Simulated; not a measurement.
**GaPtSe3: a trial structure relaxed**

Aim: relax GaPtSe3 from this start, cubic perovskite type (Pm-3m, No. 221), and see where it ends.

Method: DFT PBE, scalar-relativistic, plane waves, PAW.

1 further run of the same task is left out (set aside as unsound or not needed).

### 1 The starting structure

It takes space group Pm-3m (No. 221, cubic). Conventional cell: a = 4.723 Å, b = 4.723 Å, c = 4.723 Å, α = 90.00°, β = 90.00°, γ = 90.00°. Ga (site symmetry m-3m) is surrounded by 12 Se at 3.34 Å. Pt (site symmetry m-3m) has 6 Se at 2.36 Å in its first shell of neighbours. Se (site symmetry 4/mmm) has 2 Pt at 2.36 Å and 4 Ga at 3.34 Å in its first shell of neighbours.

Structure file:

```cif
data_structure
_symmetry_space_group_name_H-M 'P 1'
_symmetry_Int_Tables_number 1
_cell_length_a 4.7232
_cell_length_b 4.7232
_cell_length_c 4.7232
_cell_angle_alpha 90.000
_cell_angle_beta 90.000
_cell_angle_gamma 90.000
_cell_volume 105.37
loop_
_atom_site_label
_atom_site_type_symbol
_atom_site_fract_x
_atom_site_fract_y
_atom_site_fract_z
_atom_site_occupancy
Ga1 Ga 0.00000 0.00000 0.00000 1
Pt1 Pt 0.50000 0.50000 0.50000 1
Se1 Se 0.00000 0.50000 0.50000 1
Se2 Se 0.50000 0.00000 0.50000 1
Se3 Se 0.50000 0.50000 0.00000 1
```

### 2 Quick check of gap, pressure and forces

input.yaml

```yaml
crystal:
  lattice:
    - [4.7232246326, 0.0, 0.0]
    - [0.0, 4.7232246326, 0.0]
    - [0.0, 0.0, 4.7232246326]
  atoms:
    - { symbol: Ga, position: [0.0, 0.0, 0.0] }
    - { symbol: Pt, position: [0.5, 0.5, 0.5] }
    - { symbol: Se, position: [0.0, 0.5, 0.5] }
    - { symbol: Se, position: [0.5, 0.0, 0.5] }
    - { symbol: Se, position: [0.5, 0.5, 0.0] }
basis:
  ecutwfc: 420
kpoints:
  mp_grid: { grid: [4, 4, 4] }
hamiltonian:
  xc: pbe
scf:
  occupations: { method: gaussian, width: 0.1 }
  lower_state_search: "off"
output:
  forces: true
  stress: true
  eigenvalues: true
```

Command:

```sh
dft run input.yaml --threads 1 --pin off --max-ram 2560MiB --backend cpu --events-out ev --progress --plain --runs-dir out
```

The log of the run, shortened:

```text
Warning: RAYON_NUM_THREADS=1 ignored (pool sized by the plan → 1); use --threads N
[...]
Pseudopotentials: kind: paw
Pseudopotential: Ga, paw, valence charge 13, recommended cutoff 420 eV (normal), Ga.paw
Pseudopotential: Pt, paw, valence charge 18, recommended cutoff 420 eV (normal), Pt.paw
Pseudopotential: Se, paw, valence charge 16, recommended cutoff 420 eV (normal), Se.paw
Functional definition: PBE
[...]
Crystal: 5 atoms, lattice volume = 105.370 Å³
Basis set: ecut = 420 eV, 2103 PW (Γ), exchange–correlation on 64×64×64 points (8 copies of the dense FFT grid, shifted against one another)
Bands: 48, of which v1, the nominal top of the filled ones, is band 40 counted from 1 (39 counted from 0)
Symmetry: 48 space group operations
Space group: Pm-3m (ITA 221), of the structure as read, at distance tolerance 4.7e-5 Å
k-points: 10 of 64
[...]
SCF iter   1: F=—  HF=-32710.864340 eV  |F-HF|=—  |Δ(HF+E_count)|=         —  Δρ=6.79e-3  dr2=6.32e-2  ethr=1.77e-3  ⟨swp⟩=6.5  Hψ=1722  notcnv=0  defer=5
[...]
SCF iter   7: F=-32710.852514 eV  HF=-32710.852514 eV  |F-HF|=2.76e-8  |Δ(HF+E_count)|=   2.83e-8  Δρ=8.36e-6  dr2=7.47e-8  ethr=1.27e-10  ⟨swp⟩=7.8  Hψ=2007  notcnv=0
[...]
SCF converged after 7 iterations
Free energy (F): -32710.852514 eV
[...]
E sigma→0 (E₀):  -32710.835370 eV
Entropy (-TS):   -0.034289 eV (-6.858 meV/atom)
Fermi energy:    10.531010 eV
[...]
--- Forces (eV/Å), atoms counted from 1 ---
  atom   1  Ga    -0.00000000     0.00000000     0.00000000
  atom   2  Pt     0.00000000     0.00000000    -0.00000000
  atom   3  Se     0.00000000    -0.00000000    -0.00000000
  atom   4  Se     0.00000000    -0.00000000    -0.00000000
  atom   5  Se    -0.00000000     0.00000000     0.00000000
[...]
--- Stress (GPa, compression-positive) ---
       17.568204       0.000000       0.000000
        0.000000      17.568204       0.000000
        0.000000       0.000000      17.568204
  P = ⅓ Tr σ = 17.5682 GPa (175.682 kbar)
--- Band table (eV; the first three rows and the last of 10) ---
[...]
```

Wall time 3.2 s (1 thread of Arm Neoverse V1, shared host); peak memory 0.36 GiB.

From the probe: pressure 17.6 GPa, largest force 0.00 eV/Å, gap on this mesh none (metal). With stress or forces this large, a rough relaxation on a coarse mesh goes ahead of the careful one.

### 3 Coarse relaxation

input.yaml: that of step 2 with these lines changed.

```diff
@@ -24 +24,6 @@
   eigenvalues: true
+relax:
+  adjacent_minimum: "off"
+  f_tol: 0.04
+  max_steps: 70
+  cell: { stress_tol: 0.4 }
```

Command:

```sh
dft run input.yaml --threads 1 --pin off --max-ram 2560MiB --backend cpu --events-out ev --progress --plain --runs-dir out
```

The log of the run:

```text
Warning: RAYON_NUM_THREADS=1 ignored (pool sized by the plan → 1); use --threads N
Engine: dft, aarch64-unknown-linux-gnu
[... 5 set-up lines as earlier in the session ...]
  parameter kappa = 0.804
  parameter beta = 0.06672455060314922
  exchange = pbe_x(kappa = kappa, mu = beta*pi^2/3)
  correlation = pbe_c(beta = beta)
Crystal: 5 atoms, lattice volume = 105.370 Å³
Basis set: ecut = 420 eV, 2103 PW (Γ), exchange–correlation on 64×64×64 points (8 copies of the dense FFT grid, shifted against one another)
Bands: 48, of which v1, the nominal top of the filled ones, is band 40 counted from 1 (39 counted from 0)
[... 2 set-up lines as earlier in the session ...]
k-points: 10 of 64
Non-local potential: Ga, projectors of the file, l = 0: 2, l = 1: 2, l = 2: 3, l = 3: 1
Non-local potential: Pt, projectors of the file, l = 0: 3, l = 1: 2, l = 2: 2, l = 3: 1
Non-local potential: Se, projectors of the file, l = 0: 2, l = 1: 2, l = 2: 3, l = 3: 1
PAW form: soft (Blöchl's): semilocal exchange-correlation on the pseudo side does not see the compensation charge
PAW one-centre angular grid: Ga, 590 points (default); XC on 64 Gauss nodes
PAW one-centre angular grid: Pt, 590 points (default); XC on 64 Gauss nodes
PAW one-centre angular grid: Se, 590 points (default); XC on 64 Gauss nodes
Initial density: superposition of atomic densities (neutral atoms: chi_scale 0, normalization atom), corrected by the library's trained network
Initial wavefunctions: pseudopotential atomic-orbital guess
Functional: x = pbe(κ = 0.804, μ = 0.2195149727645171), c = pbe(β = 0.06672455060314922)
SCF iter   1: F=—  HF=-32710.864340 eV  |F-HF|=—  |Δ(HF+E_count)|=         —  Δρ=6.79e-3  dr2=6.32e-2  ethr=1.77e-3  ⟨swp⟩=6.5  Hψ=1722  notcnv=0  defer=5
preconditioner: auto → Resta (q_TF=auto, 2.600 Å⁻¹)  ε∞=4.6  [insulator: Δε(μ)=0.219 eV  Ē_g=12.177 eV  σ=0.100 eV  W_gap=0.77  n_scr=26 (ndim 8)  ℏωp=23.2 eV  f_vac=0.005  D(μ)=6.75/eV (n_scr^D=80)  ε∞_Penn≈4.6]
SCF iter   2: F=—  HF=-32710.854970 eV  |F-HF|=—  |Δ(HF+E_count)|=   9.37e-3  Δρ=3.13e-3  dr2=1.14e-2  ethr=8.01e-5  ⟨swp⟩=1.0  Hψ=560  notcnv=0  defer=6
SCF iter   3: F=—  HF=-32710.852716 eV  |F-HF|=—  |Δ(HF+E_count)|=   2.25e-3  Δρ=5.42e-4  dr2=2.74e-4  ethr=1.44e-5  ⟨swp⟩=2.0  Hψ=561  notcnv=0  defer=6
SCF iter   4: F=—  HF=-32710.852689 eV  |F-HF|=—  |Δ(HF+E_count)|=   2.74e-5  Δρ=2.31e-4  dr2=3.69e-5  ethr=3.46e-7  ⟨swp⟩=2.0  Hψ=674  notcnv=0  defer=6
SCF iter   5: F=—  HF=-32710.852514 eV  |F-HF|=—  |Δ(HF+E_count)|=   1.75e-4  Δρ=7.06e-5  dr2=7.03e-6  ethr=4.67e-8  ⟨swp⟩=2.0  Hψ=599  notcnv=0  defer=6
SCF iter   6: F=—  HF=-32710.852514 eV  |F-HF|=—  |Δ(HF+E_count)|=   8.88e-7  Δρ=2.69e-5  dr2=6.98e-7  ethr=8.89e-9  ⟨swp⟩=2.0  Hψ=652  notcnv=0  defer=6
SCF iter   7: F=-32710.852514 eV  HF=-32710.852514 eV  |F-HF|=2.76e-8  |Δ(HF+E_count)|=   2.90e-8  Δρ=8.36e-6  dr2=7.47e-8  ethr=1.27e-10  ⟨swp⟩=8.8  Hψ=2092  notcnv=0
SCF 1 converged in 7 iterations: F = -32710.852514 eV  dr2 = 7.47e-8
relax step   1: F+E_penalty+E_count = -32710.85251439 eV  Δ(F+E_penalty+E_count) = +0.000e0 eV  max|allowed force component| = 1.331e-28 eV/Å  Δτ_max = 0.0000 Å  P = +17.568 GPa  Ω = 105.370 Å³  (7 SCF iters, dr2 threshold 1.00e-7 eV, accepted)
Crystal: 5 atoms, lattice volume = 121.543 Å³
Basis set: ecut = 420 eV, 2373 PW (Γ), exchange–correlation on 64×64×64 points (8 copies of the dense FFT grid, shifted against one another)
Initial density: handed on by an earlier stage of this run
Initial wavefunctions: those handed on with the density
iter 1 solved again at ethr=2.82e-4 eV; its pass at ethr=3.10e-3 eV (dr2=2.23e-1 eV) is discarded
SCF iter   1: F=—  HF=-32711.850551 eV  |F-HF|=—  |Δ(HF+E_count)|=         —  Δρ=9.33e-3  dr2=2.25e-1  ethr=2.82e-4  ⟨swp⟩=1.7  Hψ=2633  notcnv=0
preconditioner: auto → LDOS  [insulator: Δε(μ)=0.104 eV  Ē_g=11.363 eV  σ=0.100 eV  W_gap=0.51  n_scr=32 (ndim 8)  ℏωp=21.6 eV  f_vac=0.017  D(μ)=6.15/eV (n_scr^D=56)  ε∞_Penn≈4.6  β→1.0]
SCF iter   2: F=—  HF=-32711.816432 eV  |F-HF|=—  |Δ(HF+E_count)|=   3.41e-2  Δρ=4.27e-3  dr2=2.47e-2  ethr=2.82e-4  ⟨swp⟩=2.1  Hψ=808  notcnv=0
SCF iter   3: F=—  HF=-32711.818047 eV  |F-HF|=—  |Δ(HF+E_count)|=   1.61e-3  Δρ=3.13e-3  dr2=1.43e-2  ethr=3.12e-5  ⟨swp⟩=2.0  Hψ=897  notcnv=0  defer=6
SCF iter   4: F=—  HF=-32711.809050 eV  |F-HF|=—  |Δ(HF+E_count)|=   9.00e-3  Δρ=1.01e-3  dr2=1.15e-3  ethr=1.81e-5  ⟨swp⟩=2.0  Hψ=819  notcnv=0  defer=6
SCF iter   5: F=—  HF=-32711.809017 eV  |F-HF|=—  |Δ(HF+E_count)|=   3.38e-5  Δρ=3.88e-4  dr2=1.35e-4  ethr=1.46e-6  ⟨swp⟩=2.0  Hψ=829  notcnv=0  defer=6
SCF iter   6: F=—  HF=-32711.809004 eV  |F-HF|=—  |Δ(HF+E_count)|=   1.31e-5  Δρ=6.63e-5  dr2=4.49e-6  ethr=1.71e-7  ⟨swp⟩=3.0  Hψ=868  notcnv=0  defer=6
SCF iter   7: F=—  HF=-32711.809004 eV  |F-HF|=—  |Δ(HF+E_count)|=   3.71e-7  Δρ=1.99e-5  dr2=7.92e-7  ethr=5.68e-9  ⟨swp⟩=2.0  Hψ=855  notcnv=0  defer=6
SCF iter   8: F=-32711.809004 eV  HF=-32711.809004 eV  |F-HF|=1.62e-8  |Δ(HF+E_count)|=   3.54e-7  Δρ=3.30e-6  dr2=1.76e-8  ethr=6.33e-10  ⟨swp⟩=7.4  Hψ=2085  notcnv=0
SCF 2 converged in 8 iterations: F = -32711.809004 eV  dr2 = 1.76e-8
relax step   2: F+E_penalty+E_count = -32711.80900357 eV  Δ(F+E_penalty+E_count) = -9.565e-1 eV  max|allowed force component| = 1.376e-29 eV/Å  Δτ_max = 0.0000 Å  P = +3.134 GPa  Ω = 121.543 Å³  energy of the carried Pulay correction = -2.704e-3 eV  (8 SCF iters, dr2 threshold 5.00e-7 eV, accepted)
Crystal: 5 atoms, lattice volume = 125.728 Å³
Basis set: ecut = 420 eV, 2517 PW (Γ), exchange–correlation on 64×64×64 points (8 copies of the dense FFT grid, shifted against one another)
iter 1 solved again at ethr=1.62e-5 eV; its pass at ethr=3.10e-3 eV (dr2=1.28e-2 eV) is discarded
SCF iter   1: F=—  HF=-32711.861169 eV  |F-HF|=—  |Δ(HF+E_count)|=         —  Δρ=2.20e-3  dr2=1.36e-2  ethr=1.62e-5  ⟨swp⟩=2.1  Hψ=2429  notcnv=0
preconditioner: auto → LDOS  [metal: Δε(μ)=0.043 eV  Ē_g=11.240 eV  σ=0.100 eV  W_gap=0.23  n_scr=32 (ndim 8)  ℏωp=21.2 eV  f_vac=0.023  D(μ)=5.97/eV (n_scr^D=56)  β→1.0]
SCF iter   2: F=—  HF=-32711.858870 eV  |F-HF|=—  |Δ(HF+E_count)|=   2.30e-3  Δρ=1.06e-3  dr2=1.73e-3  ethr=1.62e-5  ⟨swp⟩=2.0  Hψ=653  notcnv=0
SCF iter   3: F=—  HF=-32711.859111 eV  |F-HF|=—  |Δ(HF+E_count)|=   2.41e-4  Δρ=8.64e-4  dr2=8.42e-4  ethr=2.19e-6  ⟨swp⟩=3.1  Hψ=780  notcnv=0
SCF iter   4: F=—  HF=-32711.858570 eV  |F-HF|=—  |Δ(HF+E_count)|=   5.41e-4  Δρ=2.70e-4  dr2=1.06e-4  ethr=1.07e-6  ⟨swp⟩=3.1  Hψ=796  notcnv=0
SCF iter   5: F=—  HF=-32711.858774 eV  |F-HF|=—  |Δ(HF+E_count)|=   2.04e-4  Δρ=3.87e-5  dr2=2.02e-6  ethr=1.34e-7  ⟨swp⟩=2.0  Hψ=686  notcnv=0
SCF iter   6: F=-32711.858774 eV  HF=-32711.858775 eV  |F-HF|=2.49e-7  |Δ(HF+E_count)|=   2.66e-7  Δρ=1.02e-5  dr2=2.40e-7  ethr=6.33e-10  ⟨swp⟩=7.6  Hψ=2338  notcnv=0
SCF 3 converged in 6 iterations: F = -32711.858774 eV  dr2 = 2.40e-7
relax step   3: F+E_penalty+E_count = -32711.85877448 eV  Δ(F+E_penalty+E_count) = -4.977e-2 eV  max|allowed force component| = 1.728e-29 eV/Å  Δτ_max = 0.0000 Å  P = +0.797 GPa  Ω = 125.728 Å³  energy of the carried Pulay correction = -3.343e-3 eV  (6 SCF iters, dr2 threshold 5.00e-7 eV, accepted)
Crystal: 5 atoms, lattice volume = 127.222 Å³
iter 1 solved again at ethr=1.45e-6 eV; its pass at ethr=3.10e-3 eV (dr2=1.15e-3 eV) is discarded
SCF iter   1: F=—  HF=-32711.862578 eV  |F-HF|=—  |Δ(HF+E_count)|=         —  Δρ=7.73e-4  dr2=1.72e-3  ethr=1.45e-6  ⟨swp⟩=3.0  Hψ=2121  notcnv=0
preconditioner: auto → LDOS  [metal: Δε(μ)=0.100 eV  Ē_g=11.219 eV  σ=0.100 eV  W_gap=0.43  n_scr=32 (ndim 8)  ℏωp=21.1 eV  f_vac=0.026  D(μ)=5.95/eV (n_scr^D=56)  β→1.0]
SCF iter   2: F=—  HF=-32711.862296 eV  |F-HF|=—  |Δ(HF+E_count)|=   2.82e-4  Δρ=3.68e-4  dr2=2.13e-4  ethr=1.45e-6  ⟨swp⟩=2.0  Hψ=653  notcnv=0
SCF iter   3: F=—  HF=-32711.862577 eV  |F-HF|=—  |Δ(HF+E_count)|=   2.81e-4  Δρ=2.99e-4  dr2=1.08e-4  ethr=2.70e-7  ⟨swp⟩=3.0  Hψ=867  notcnv=0
SCF iter   4: F=—  HF=-32711.862514 eV  |F-HF|=—  |Δ(HF+E_count)|=   6.28e-5  Δρ=9.85e-5  dr2=1.49e-5  ethr=1.37e-7  ⟨swp⟩=3.0  Hψ=721  notcnv=0
SCF iter   5: F=-32711.862511 eV  HF=-32711.862511 eV  |F-HF|=9.78e-8  |Δ(HF+E_count)|=   2.52e-6  Δρ=1.50e-5  dr2=2.41e-7  ethr=6.33e-10  ⟨swp⟩=6.0  Hψ=2577  notcnv=0
SCF 4 converged in 5 iterations: F = -32711.862511 eV  dr2 = 2.41e-7
relax step   4: F+E_penalty+E_count = -32711.86251128 eV  Δ(F+E_penalty+E_count) = -3.737e-3 eV  max|allowed force component| = 1.810e-29 eV/Å  Δτ_max = 0.0000 Å  P = +0.060 GPa  Ω = 127.222 Å³  energy of the carried Pulay correction = -3.565e-3 eV  (5 SCF iters, dr2 threshold 5.00e-7 eV, accepted)
Basis set: ecut = 420 eV, 2517 PW (Γ), exchange–correlation on 72×72×72 points (8 copies of the dense FFT grid, shifted against one another)
Initial wavefunctions: pseudopotential atomic-orbital guess (no wavefunctions were taken with the density)
iter 1 solved again at ethr=3.77e-7 eV; its pass at ethr=3.10e-3 eV (dr2=2.98e-4 eV) is discarded
SCF iter   1: F=—  HF=-32711.829357 eV  |F-HF|=—  |Δ(HF+E_count)|=         —  Δρ=1.55e-3  dr2=1.01e-4  ethr=3.77e-7  ⟨swp⟩=3.0  Hψ=2758  notcnv=0
preconditioner: auto → LDOS  [metal: Δε(μ)=0.107 eV  Ē_g=11.227 eV  σ=0.100 eV  W_gap=0.46  n_scr=32 (ndim 8)  ℏωp=21.1 eV  f_vac=0.023  D(μ)=5.93/eV (n_scr^D=56)  β→1.0]
SCF iter   2: F=—  HF=-32711.866023 eV  |F-HF|=—  |Δ(HF+E_count)|=   3.67e-2  Δρ=8.10e-5  dr2=1.60e-5  ethr=1.28e-7  ⟨swp⟩=2.0  Hψ=692  notcnv=0
SCF iter   3: F=—  HF=-32711.865976 eV  |F-HF|=—  |Δ(HF+E_count)|=   4.71e-5  Δρ=4.41e-5  dr2=3.00e-6  ethr=2.03e-8  ⟨swp⟩=2.0  Hψ=685  notcnv=0
SCF iter   4: F=—  HF=-32711.865981 eV  |F-HF|=—  |Δ(HF+E_count)|=   5.05e-6  Δρ=3.51e-5  dr2=1.28e-6  ethr=3.80e-9  ⟨swp⟩=2.1  Hψ=754  notcnv=0
SCF iter   5: F=—  HF=-32711.865980 eV  |F-HF|=—  |Δ(HF+E_count)|=   1.05e-6  Δρ=6.76e-6  dr2=5.32e-8  ethr=1.62e-9  ⟨swp⟩=2.0  Hψ=685  notcnv=0
SCF iter   6: F=-32711.865980 eV  HF=-32711.865980 eV  |F-HF|=1.22e-8  |Δ(HF+E_count)|=   1.17e-7  Δρ=2.09e-6  dr2=2.63e-9  ethr=4.05e-12  ⟨swp⟩=3.1  Hψ=2071  notcnv=0
SCF 5 converged in 6 iterations: F = -32711.865980 eV  dr2 = 2.63e-9
relax step   5: F+E_penalty+E_count = -32711.86598009 eV  Δ(F+E_penalty+E_count) = -3.469e-3 eV  max|allowed force component| = 2.340e-29 eV/Å  Δτ_max = 0.0000 Å  P = +0.092 GPa  Ω = 127.222 Å³  stress off target by 9.23e-2 GPa  SCF on the basis re-selected at this cell (its energy is not comparable with the rows above)  (6 SCF iters)
basis re-selected at this cell: Δ(F+E_penalty+E_count) = -3.469e-3 eV, ΔP = +0.032 GPa vs the last step (what re-selecting the basis moved, of the pressure what is left beyond the Pulay correction that the steps carried, after the strain that the cell walked since its last selection, with what the two solves' SCF thresholds leave and, on support functions, any second-order correction that the steps lacked; it is no measure of the basis error at this ecutwfc). The dense FFT grid was sized anew with the basis: this SCF ran on 36×36×36 points, the steps before it on 32×32×32, so part of this shift can come from that change (see relax.cell in the input reference). This SCF's stress stands 9.23e-2 GPa from its target on what of the cell is left free (relax.cell.stress_tol is 4.00e-1 GPa) and its largest allowed force component is 2.34e-29 eV/Å (relax.f_tol is 4.00e-2 eV/Å): within both
SCF converged after 6 iterations
Free energy (F): -32711.865980 eV
Harris-Foulkes:  -32711.865980 eV  (|F-HF|=1.22e-8)
Internal energy: -32711.836347 eV  (E = F + TS)
E sigma→0 (E₀):  -32711.851164 eV
Entropy (-TS):   -0.029633 eV (-5.927 meV/atom)
Fermi energy:    7.667553 eV
--- Per-component energies (eV) ---
  E_band       = -1606.935734
  E_kinetic    = 1100.746179
  E_local      = -12379.769697  (includes V_loc(G=0)·N_el)
  E_nonlocal   = -1163.484690
  E_hartree    = 5761.041023
  E_xc         = -639.695341
  E_vxc        = -649.567380  (∫ρ·V_xc dr)
  E_paw        = -17172.759088  (= ΣΔE_a)
  E_vpaw       = -36.940631  (= ΣTr[D̂ρ^β])
  E_aug_tail   = -0.001779  (compensation charges beyond the density's cutoff)
  E_ewald      = -8217.912953
  E_smearing   = -0.029633  (= −TS)
  E_closure    = 0.000000  (closes the sum)
  Σ components = -32711.865980   (vs F -32711.865980, Δ=0.00e0)
--- Forces (eV/Å), atoms counted from 1 ---
  atom   1  Ga     0.00000000    -0.00000000     0.00000000
  atom   2  Pt     0.00000000     0.00000000     0.00000000
  atom   3  Se    -0.00000000    -0.00000000     0.00000000
  atom   4  Se     0.00000000     0.00000000     0.00000000
  atom   5  Se     0.00000000     0.00000000     0.00000000
  max |Σ_I F_I| component: 3.03e-29 eV/Å
--- Stress (GPa, compression-positive) ---
        0.092271       0.000000       0.000000
        0.000000       0.092271      -0.000000
        0.000000      -0.000000       0.092271
  P = ⅓ Tr σ = 0.0923 GPa (0.923 kbar)
--- Band table (eV; the first three rows and the last of 10) ---
  k-point 0: bands = ["-90.6566", "-44.9015", "-44.9015", "-44.9015", "-39.6975", "-39.6968", "-39.6968", "-39.6615", "-39.6615", "-39.6615", "-39.6592", "-39.6592", "-39.6592", "-39.5745", "-39.5745", "-39.5745", "-39.5743", "-39.5743", "-39.5732", "-6.4209", "-6.4209", "-6.4176", "-6.4176", "-6.4176", "-5.8175", "-4.3460", "-4.3460", "3.9007", "3.9007", "3.9007", "3.9161", "4.7013", "4.7013", "4.7013", "5.7842", "5.7842", "7.0579", "7.0579", "7.0579", "7.4148", "7.4148", "7.4148", "9.4775", "12.5558", "12.5558", "12.5558", "13.5898", "13.5898"]
  k-point 1: bands = ["-90.6566", "-44.9026", "-44.9015", "-44.9015", "-39.6973", "-39.6968", "-39.6951", "-39.6615", "-39.6612", "-39.6612", "-39.6595", "-39.6595", "-39.6592", "-39.5745", "-39.5745", "-39.5745", "-39.5743", "-39.5741", "-39.5734", "-6.4198", "-6.4197", "-6.4181", "-6.4181", "-6.4176", "-5.6240", "-4.4009", "-4.3383", "2.6270", "3.7441", "3.9232", "3.9232", "4.5561", "4.5561", "4.7065", "5.7886", "6.4398", "6.7977", "7.2738", "7.2738", "7.3869", "7.4622", "7.4622", "11.1963", "11.6344", "11.9992", "11.9992", "14.6433", "14.7931"]
  k-point 2: bands = ["-90.6566", "-44.9037", "-44.9015", "-44.9015", "-39.6972", "-39.6968", "-39.6933", "-39.6615", "-39.6604", "-39.6604", "-39.6603", "-39.6603", "-39.6592", "-39.5745", "-39.5745", "-39.5745", "-39.5743", "-39.5739", "-39.5736", "-6.4187", "-6.4186", "-6.4186", "-6.4184", "-6.4175", "-5.3764", "-4.5045", "-4.3306", "1.9620", "3.2309", "3.9368", "3.9368", "4.4446", "4.4446", "4.7117", "5.7947", "6.5678", "7.3162", "7.3860", "7.4345", "7.4345", "7.5334", "7.5334", "10.1233", "11.6232", "11.6232", "14.8013", "16.1335", "16.1929"]
  k-point 9: bands = ["-90.6566", "-44.9038", "-44.9038", "-44.9038", "-39.6933", "-39.6933", "-39.6933", "-39.6603", "-39.6603", "-39.6603", "-39.6602", "-39.6602", "-39.6602", "-39.5748", "-39.5743", "-39.5743", "-39.5739", "-39.5739", "-39.5739", "-6.4241", "-6.4241", "-6.4241", "-6.4157", "-6.4157", "-4.3965", "-4.3965", "-4.3965", "0.8601", "2.3223", "2.3223", "3.0014", "3.0014", "3.0014", "3.8412", "6.7688", "6.7688", "6.7688", "8.4373", "8.4373", "8.4373", "12.2399", "12.2399", "12.9126", "12.9126", "12.9126", "13.8332", "13.8332", "13.8332"]
--- Relaxed structure (4 steps of the walk, 4 accepted, 1 SCFs on fresh bases) ---
  F+E_penalty+E_count = -32711.86598009 eV   max|allowed force component| = 2.340e-29 eV/Å   (the final SCF, on the basis selected at the relaxed cell)
  cell:  # Å, volume = 127.2225 Å³
    - [5.029458978667218, 1.0111132208032988e-33, -2.5679065925163148e-34]
    - [2.0382758578098244e-33, 5.029458978667219, 7.0617431294198645e-34]
    - [-7.703719777548943e-34, 7.0617431294198645e-34, 5.029458978667219]
  atoms:
    - { symbol: Ga, position: [-9.412400709467767e-35, -1.5184716848311856e-36, -6.286260401627335e-36] }
    - { symbol: Pt, position: [0.5, 0.5, 0.5] }
    - { symbol: Se, position: [3.1601200938141e-35, 0.5, 0.5] }
    - { symbol: Se, position: [0.5, -8.155148629168549e-36, 0.5] }
    - { symbol: Se, position: [0.5, 0.5, 2.208686087055406e-36] }
```

It took 20 s on 1 thread of Arm Neoverse V1, shared host; peak memory 0.4 GiB.

The steps of the relaxation:

```csv
step,energy from step 1 (eV/cell),largest force component (eV/Å),pressure (GPa),volume (Å³)
1,0.0000,0.0000,17.57,105.37
2,-0.9565,0.0000,3.13,121.54
3,-1.0063,0.0000,0.80,125.73
4,-1.0100,0.0000,0.06,127.22
5,-1.0135,0.0000,0.09,127.22
```

Step 1 is the start. Step 5 repeats the geometry before it on a plane-wave basis chosen anew for that cell, so its energy need not be comparable with the rows above.

|  | before | after | change |
| --- | --- | --- | --- |
| a (Å) | 4.723 | 5.029 | +6.5 % |
| b (Å) | 4.723 | 5.029 | +6.5 % |
| c (Å) | 4.723 | 5.029 | +6.5 % |
| volume (Å³/atom) | 21.07 | 25.44 | +20.7 % |
| shortest distance (Å) | 2.362 | 2.515 | +6.5 % |
| space group (0.01 Å) | Pm-3m | Pm-3m | same |

Forces and stress were held to the start's 48 operations: a distortion of lower symmetry was not tested.

(Part 1 of 2 ends here.)
